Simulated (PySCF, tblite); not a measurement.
# C6H10BBrO: geometry, infrared bands and NMR shifts

What infrared bands and NMR shifts should C6H10BBrO (`CC#CB(Br)OC(C)C`) show?

The runs use tblite 0.8.0 and PySCF 2.14.0, with density-fitted response routines of our own; the level of theory stands in each step. All values are computed, except where a source is named. Atoms are numbered from 0 throughout.

### Step 1. Starting geometry

19 atoms, charge 0, multiplicity 1; geometry from: force field or distance geometry start.

Bonds of the start (Å): C0–C1 1.48, C1–C2 1.20, C2–B3 1.55, B3–Br4 2.01, B3–O5 1.48, O5–C6 1.40, C6–C7 1.52, C6–C8 1.53, C0–H9 1.10, C0–H10 1.11, C0–H11 1.11, C6–H12 1.08, C7–H13 1.11, C7–H14 1.11, C7–H15 1.13, C8–H16 1.11, C8–H17 1.12, C8–H18 1.11.

### Step 2. Optimising the geometry with GFN2-xTB

Job settings and geometry (Å):

```
{"job": {"kind": "relax", "xc": "GFN2-xTB", "basis": "xTB"}, "charge": 0, "multiplicity": 1}
C      4.371300    -0.073300     0.034000
C      2.942300    -0.458800     0.039100
C      1.786400    -0.771300     0.066800
B      0.277000    -1.124700     0.067200
Br    -0.150400    -3.087100    -0.078700
O     -0.719500    -0.361100     0.851800
C     -1.675000     0.179000    -0.014000
C     -1.654500     1.680200     0.207100
C     -3.015000    -0.424600     0.396400
H      4.937300    -0.641500     0.791600
H      4.738700    -0.240400    -1.000500
H      4.504300     1.003700     0.265600
H     -1.459100    -0.107600    -1.035400
H     -1.013500     2.212000    -0.524800
H     -1.220900     1.843200     1.219900
H     -2.718300     2.053900     0.190000
H     -3.549400    -0.736500    -0.519300
H     -2.842000    -1.286700     1.087200
H     -3.549700     0.350900     0.978800
```

Started as:

```console
> OMP_NUM_THREADS=1 python probes_run.py task.json out
```

This one command runs all jobs of the session in turn.

The program printed:

```text
step      E/eV     max force
  0    -742.96358    4.170
  1    -743.28412    5.207
  2    -743.58410    3.266
  3    -743.74767    1.213
  4    -743.84840    0.705
  5    -743.88598    0.561
  6    -743.91097    0.523
  7    -743.93907    0.575
  8    -743.96436    0.568
  9    -743.98974    0.463
 10    -744.01620    0.390
 11    -744.04569    0.481
 12    -744.07212    0.492
 13    -744.09172    0.318
 14    -744.10533    0.295
 15    -744.11796    0.250
 16    -744.13427    0.434
 17    -744.15675    0.523
 18    -744.18126    0.409
 19    -744.20306    0.343
 20    -744.22160    0.297
 21    -744.23717    0.384
 22    -744.25369    0.400
 23    -744.26842    0.312
 24    -744.27802    0.222
 25    -744.28538    0.219
 26    -744.29177    0.204
 27    -744.29840    0.207
 28    -744.30405    0.191
 29    -744.31058    0.188
 30    -744.31778    0.224
 31    -744.32633    0.315
 32    -744.33582    0.350
 33    -744.34568    0.284
 34    -744.35335    0.210
 35    -744.35810    0.173
 36    -744.36229    0.213
 37    -744.36697    0.250
 38    -744.37181    0.207
 39    -744.37624    0.140
 40    -744.37998    0.126
 41    -744.38336    0.146
 42    -744.38800    0.192
 43    -744.39415    0.287
 44    -744.40189    0.328
 45    -744.40973    0.279
 46    -744.41760    0.195
 47    -744.42594    0.216
 48    -744.43736    0.348
 49    -744.45019    0.407
 50    -744.46178    0.275
 51    -744.47087    0.245
 52    -744.47901    0.300
 53    -744.48556    0.481
 54    -744.49675    0.277
 55    -744.51161    0.239
 56    -744.52047    0.415
 57    -744.52912    0.329
 58    -744.53986    0.265
 59    -744.55285    0.285
 60    -744.56184    0.532
 61    -744.56699    0.250
 62    -744.57393    0.164
 63    -744.57840    0.190
 64    -744.58219    0.141
 65    -744.58549    0.138
 66    -744.58885    0.150
 67    -744.59166    0.108
 68    -744.59302    0.062
 69    -744.59369    0.044
 70    -744.59408    0.042
 71    -744.59460    0.054
 72    -744.59532    0.059
 73    -744.59609    0.051
 74    -744.59674    0.059
 75    -744.59732    0.063
 76    -744.59799    0.079
 77    -744.59882    0.077
 78    -744.59981    0.067
 79    -744.60091    0.078
 80    -744.60211    0.074
 81    -744.60340    0.077
 82    -744.60464    0.084
 83    -744.60569    0.074
 84    -744.60668    0.080
 85    -744.60773    0.085
 86    -744.60874    0.076
 87    -744.60956    0.058
 88    -744.61016    0.057
 89    -744.61059    0.072
 90    -744.61112    0.056
 91    -744.61169    0.051
 92    -744.61254    0.052
 93    -744.61284    0.051
 94    -744.61337    0.048
 95    -744.61366    0.038
 96    -744.61394    0.035
 97    -744.61415    0.039
 98    -744.61436    0.036
 99    -744.61454    0.029
100    -744.61472    0.028
101    -744.61491    0.036
102    -744.61518    0.048
103    -744.61556    0.062
104    -744.61603    0.069
105    -744.61656    0.063
106    -744.61711    0.050
107    -744.61763    0.057
108    -744.61810    0.056
109    -744.61849    0.040
110    -744.61875    0.033
111    -744.61891    0.023
112    -744.61900    0.027
113    -744.61910    0.027
114    -744.61923    0.033
115    -744.61939    0.035
116    -744.61952    0.026
117    -744.61963    0.025
118    -744.61970    0.020
119    -744.61977    0.018
120    -744.61982    0.015
121    -744.61986    0.010
122    -744.61988    0.009
```

Step by step: (not every step is listed)

| step | energy from step 0 (eV) | largest force (eV/Å) |
| --- | --- | --- |
| 0 | 0.0000 | 4.1699 |
| 1 | -0.3205 | 5.2072 |
| 2 | -0.6205 | 3.2660 |
| 3 | -0.7841 | 1.2126 |
| 4 | -0.8848 | 0.7048 |
| 5 | -0.9224 | 0.5611 |
| 6 | -0.9474 | 0.5227 |
| 7 | -0.9755 | 0.5751 |
| 8 | -1.0008 | 0.5679 |
| 18 | -1.2177 | 0.4090 |
| 28 | -1.3405 | 0.1908 |
| 38 | -1.4082 | 0.2073 |
| 48 | -1.4738 | 0.3477 |
| 58 | -1.5763 | 0.2648 |
| 68 | -1.6294 | 0.0624 |
| 78 | -1.6362 | 0.0672 |
| 88 | -1.6466 | 0.0569 |
| 98 | -1.6508 | 0.0360 |
| 108 | -1.6545 | 0.0563 |
| 117 | -1.6561 | 0.0254 |
| 118 | -1.6561 | 0.0197 |
| 119 | -1.6562 | 0.0184 |
| 120 | -1.6562 | 0.0154 |
| 121 | -1.6563 | 0.0105 |
| 122 | -1.6563 | 0.0095 |

Distances of close pairs at the start and the end, largest changes first:

| bond | before (Å) | after (Å) | change (Å) |
| --- | --- | --- | --- |
| B3–O5 | 1.480 | 1.318 | -0.163 |
| B3–Br4 | 2.014 | 1.934 | -0.080 |
| C7–H15 | 1.128 | 1.086 | -0.041 |
| C2–B3 | 1.550 | 1.510 | -0.040 |
| C0–C1 | 1.480 | 1.442 | -0.038 |
| C8–H17 | 1.118 | 1.088 | -0.030 |
| C7–H14 | 1.114 | 1.087 | -0.026 |
| O5–C6 | 1.398 | 1.420 | +0.022 |

The next job starts from the end point, and lists it.

### Step 3. Infrared spectrum with GFN2-xTB

Job settings and geometry (Å):

```
{"job": {"kind": "ir", "xc": "GFN2-xTB", "basis": "xTB"}, "charge": 0, "multiplicity": 1}
C      4.509152    -0.458515     0.401849
C      3.090374    -0.503144     0.149567
C      1.900948    -0.524058    -0.050911
B      0.429028    -0.651116    -0.363736
Br    -0.127202    -2.183560    -1.404270
O     -0.437698     0.251248     0.049028
C     -1.844599     0.271035    -0.142748
C     -2.293373     1.727771    -0.163970
C     -2.517914    -0.510376     0.982618
H      4.765692    -1.184217     1.173295
H      5.055862    -0.704814    -0.508189
H      4.800587     0.536282     0.737805
H     -2.086139    -0.204716    -1.105343
H     -1.779650     2.270486    -0.954030
H     -2.061380     2.198588     0.788263
H     -3.364179     1.781008    -0.338028
H     -3.596925    -0.467199     0.865284
H     -2.207602    -1.553133     0.961552
H     -2.244785    -0.082321     1.944832
```

The program printed:

```text
mode    cm-1     km/mol
  1     -21.5      0.09
  2      38.3      0.83
  3      54.5      1.07
  4      62.6      0.11
  5     114.3      3.61
  6     159.2      0.10
  7     178.7      0.00
  8     212.7      0.58
  9     258.8      3.33
 10     294.5      0.23
 11     313.9      2.74
 12     335.4      3.23
 13     365.7      0.40
 14     422.9      6.96
 15     446.9      7.95
 16     495.2     82.25
 17     529.2      4.27
 18     828.6    168.66
 19     853.5      8.38
 20     942.2      0.65
 21     953.0      7.14
 22     972.2      1.16
 23    1009.1      8.20
 24    1020.5      7.85
 25    1130.2     48.53
 26    1148.0     10.79
 27    1161.6     45.11
 28    1179.1     89.45
 29    1308.3     18.80
 30    1328.7    106.73
 31    1366.2    399.34
 32    1385.1     44.00
 33    1397.5     13.18
 34    1410.6      2.19
 35    1443.6      8.00
 36    1444.7      7.15
 37    1474.5      2.86
 38    1482.9      0.67
 39    1485.3      1.34
 40    1495.3      3.94
 41    2330.8    303.21
 42    2872.7     43.67
 43    3005.3     13.40
 44    3006.2     16.45
 45    3012.3     16.81
 46    3033.2     22.27
 47    3036.9      6.75
 48    3040.8     33.16
 49    3045.0     21.06
 50    3049.7      1.68
 51    3054.5     45.89
```

Which atoms move in the most intense modes:

| cm⁻¹ | km/mol | atoms |
| --- | --- | --- |
| 495 | 82.2 | B3 57 %, O5 22 %, C2 12 % |
| 829 | 168.7 | B3 57 %, C0 16 %, O5 12 % |
| 1130 | 48.5 | C6 18 %, H15 11 %, H16 10 % |
| 1179 | 89.5 | C6 29 %, H14 11 % |
| 1329 | 106.7 | H12 66 %, C6 15 % |
| 1366 | 399.3 | B3 43 %, O5 22 % |
| 2331 | 303.2 | C1 52 %, C2 47 % |
| 3054 | 45.9 | H15 47 %, H16 46 % |

### Step 4. Nuclear shieldings: PBE0/pcSseg-1

Settings changed since step 3:

```diff
@@ -1,2 +1,2 @@
-{"job": {"kind": "ir", "xc": "GFN2-xTB", "basis": "xTB"}, "charge": 0, "multiplicity": 1}
+{"job": {"kind": "nmr", "xc": "PBE0", "basis": "pcSseg-1"}, "charge": 0, "multiplicity": 1}
 C      4.509152    -0.458515     0.401849
```

Method: GIAO PBE0/pcSseg-1 NMR shielding, non-relativistic, gas phase.

The program printed:

```text
coarse grid: 73496 points
cycle   1  E = -2907.8130702959  dE = -8.168e-02  |g| = 9.655e-01  |ddm| = 4.202e+00
cycle   2  E = -2907.6989371860  dE =  1.141e-01  |g| = 1.098e+00  |ddm| = 1.289e+00
cycle   3  E = -2907.8974745191  dE = -1.985e-01  |g| = 3.544e-01  |ddm| = 9.851e-01
cycle   4  E = -2907.9201068165  dE = -2.263e-02  |g| = 1.079e-01  |ddm| = 3.082e-01
cycle   5  E = -2907.9224281518  dE = -2.321e-03  |g| = 5.219e-02  |ddm| = 1.129e-01
cycle   6  E = -2907.9230568998  dE = -6.287e-04  |g| = 1.041e-02  |ddm| = 3.941e-02
cycle   7  E = -2907.9230813097  dE = -2.441e-05  |g| = 1.322e-03  |ddm| = 8.736e-03
cycle   8  E = -2907.9230816313  dE = -3.216e-07  |g| = 4.530e-04  |ddm| = 1.363e-03
final grid: 156464 points
cycle   9  E = -2907.9230417106  dE = -1.881e-08  |g| = 5.185e-04  |ddm| = 1.717e-03
cycle  10  E = -2907.9230416426  dE =  6.798e-08  |g| = 7.378e-04  |ddm| = 9.815e-04
cycle  11  E = -2907.9230417661  dE = -1.235e-07  |g| = 2.181e-04  |ddm| = 6.245e-04
cycle  12  E = -2907.9230417778  dE = -1.175e-08  |g| = 1.362e-05  |ddm| = 1.584e-04
cycle  13  E = -2907.9230417779  dE = -3.911e-11  |g| = 3.474e-06  |ddm| = 1.491e-05
converged SCF energy = -2907.9230417779

GIAO shielding tensors (ppm)
atom      isotropic    diamagn.    paramagn.     s11        s22        s33       span
  0 C      180.895     253.128     -72.233    172.545    173.676    196.464     23.919
  1 C       72.389     277.561    -205.172    -16.983      5.670    228.480    245.463
  2 C       97.707     258.737    -161.030      3.317     14.197    275.606    272.289
  3 B       73.006     199.291    -126.285     60.089     68.887     90.042     29.953
  4 Br    2350.973    3126.412    -775.440   1785.961   2554.990   2711.967    926.006
  5 O      105.190     401.416    -296.227    -61.509    100.129    276.949    338.457
  6 C      113.032     239.979    -126.947     81.972    101.091    156.032     74.060
  7 C      161.196     246.822     -85.626    143.417    153.759    186.412     42.995
  8 C      161.219     248.404     -87.185    141.808    155.830    186.018     44.211
  9 H       29.560      27.603       1.957     24.622     27.901     36.157     11.535
 10 H       29.536      26.708       2.828     24.417     28.063     36.128     11.711
 11 H       29.597      29.610      -0.014     24.291     27.908     36.591     12.301
 12 H       26.779      31.384      -4.605     22.428     27.202     30.707      8.279
 13 H       30.137      30.058       0.078     25.861     28.281     36.267     10.406
 14 H       30.205      30.082       0.123     27.073     28.381     35.160      8.087
 15 H       30.665      28.460       2.206     26.468     28.192     37.335     10.867
 16 H       30.751      28.729       2.022     26.562     28.101     37.589     11.028
 17 H       29.934      30.657      -0.724     24.378     31.291     34.132      9.755
 18 H       30.518      30.594      -0.076     27.843     28.211     35.499      7.656
```

Run time: 90 s. Hardware: 1 thread of Arm Neoverse N1, shared host; peak memory 0.99 GiB.

Shifts follow as δ = σ(reference) − σ, with reference shieldings (ppm) from runs at the same level and on the same kind of geometry: ¹H TMS 31.72, ¹³C TMS 186.9, ¹⁷O H2O 336.1, ¹¹B BF3·OEt2 100.1, ⁷⁹Br HBr 2622. The references are single molecules in the gas phase, so shifts against H2O, NH3, PH3, H3PO4 or CFCl3 are not on the usual liquid scales and can be off by tens of ppm. Atoms listed in one row are averaged.

| atoms | environment | σ (ppm) | δ (ppm) | δ scaled to CDCl3 |
| --- | --- | --- | --- | --- |
| C1 | alkyne carbon | 72.4 | 114.5 | 109.9 |
| C2 | alkyne carbon | 97.7 | 89.2 | 85.2 |
| C6 | sp3 CH bonded to O | 113.0 | 73.9 | 70.2 |
| C7, C8 | methyl carbon | 161.2 | 25.7 | 23.2 |
| C0 | propargylic methyl carbon | 180.9 | 6.0 | 4.0 |
| H12 | hydrogen on an sp3 CH bonded to O | 26.78 | 4.94 | 4.76 |
| H9, H10, H11 | hydrogen on a propargylic methyl carbon | 29.56 | 2.15 | 2.13 |
| H13, H14, H15, H16, H17, H18 | hydrogen on a methyl carbon | 30.37 | 1.35 | 1.38 |
| B3 | boron bonded to C, Br, O | 73.0 | 27.1 | – |
| Br4 | bromine bonded to B | 2351 | 271 | – |
| O5 | oxygen bonded to C, B | 105.2 | 230.9 | – |

The scaled column applies a straight-line fit of computed shieldings to shifts measured in CDCl3, with any fitted terms for Cl, Br or S neighbours (root-mean-square error 0.16 ppm for H, 1.9 ppm for C).

The run also stored atomic charges by several schemes (e):

| atoms | Mulliken | IAO | Hirshfeld | ESP fit |
| --- | --- | --- | --- | --- |
| C0 | -0.16 | -0.44 | -0.09 | -0.58 |
| C1 | -0.25 | 0.02 | -0.01 | 0.35 |
| C2 | -0.20 | -0.20 | -0.16 | -0.61 |
| B3 | 0.56 | 0.25 | 0.19 | 0.54 |
| Br4 | -0.29 | -0.09 | -0.08 | -0.19 |
| O5 | -0.44 | -0.35 | -0.14 | -0.36 |
| C6 | -0.07 | 0.11 | 0.06 | 0.58 |
| C7, C8 | -0.22 | -0.43 | -0.12 | -0.53 |

Mayer bond orders: C0–C1 1.18, C1–C2 2.59, C2–B3 1.04, B3–Br4 0.95, B3–O5 1.32, O5–C6 0.80, C6–C7 1.04, C6–C8 1.04.

### Step 5. Summary of results

| quantity | value |
| --- | --- |
| strongest single infrared mode (GFN2-xTB) | 1366 cm⁻¹, 399 km/mol |
| zero-point energy (GFN2-xTB) | 92.9 kcal/mol |
| ¹³C shifts against TMS (PBE0/pcSseg-1, means over atoms taken as alike) | 114.5, 89.2, 73.9, 25.7, 6.0 ppm |
| ¹H shifts against TMS (PBE0/pcSseg-1, means over atoms taken as alike) | 4.94, 2.15, 1.35 ppm |
| ¹¹B shifts against BF3·OEt2 (PBE0/pcSseg-1) | 27.1 ppm |
| ⁷⁹Br shifts against HBr (PBE0/pcSseg-1) | 271 ppm |
| ¹⁷O shifts against H2O (PBE0/pcSseg-1) | 230.9 ppm |

In words: Relaxing lowered the energy by 1.656 eV in 122 steps; the close pair that moved most is B3–O5, from 1.480 to 1.318 Å. The lowest mode is imaginary (22i cm⁻¹), so the xTB geometry is not a minimum. Unscaled tight-binding wavenumbers are off by several per cent, some by more. Its intensities can rank the bands wrongly. H12 (hydrogen on an sp3 CH bonded to O) lies farthest downfield among hydrogen, at 4.94 ppm; its carbon carries O, hence the downfield position. At PBE0/pcSseg-1: The largest span, 926 ppm, is at Br4, where the paramagnetic term is -775 ppm. Spin-orbit coupling is left out, which matters for shieldings and couplings at and beside the heavy atoms.
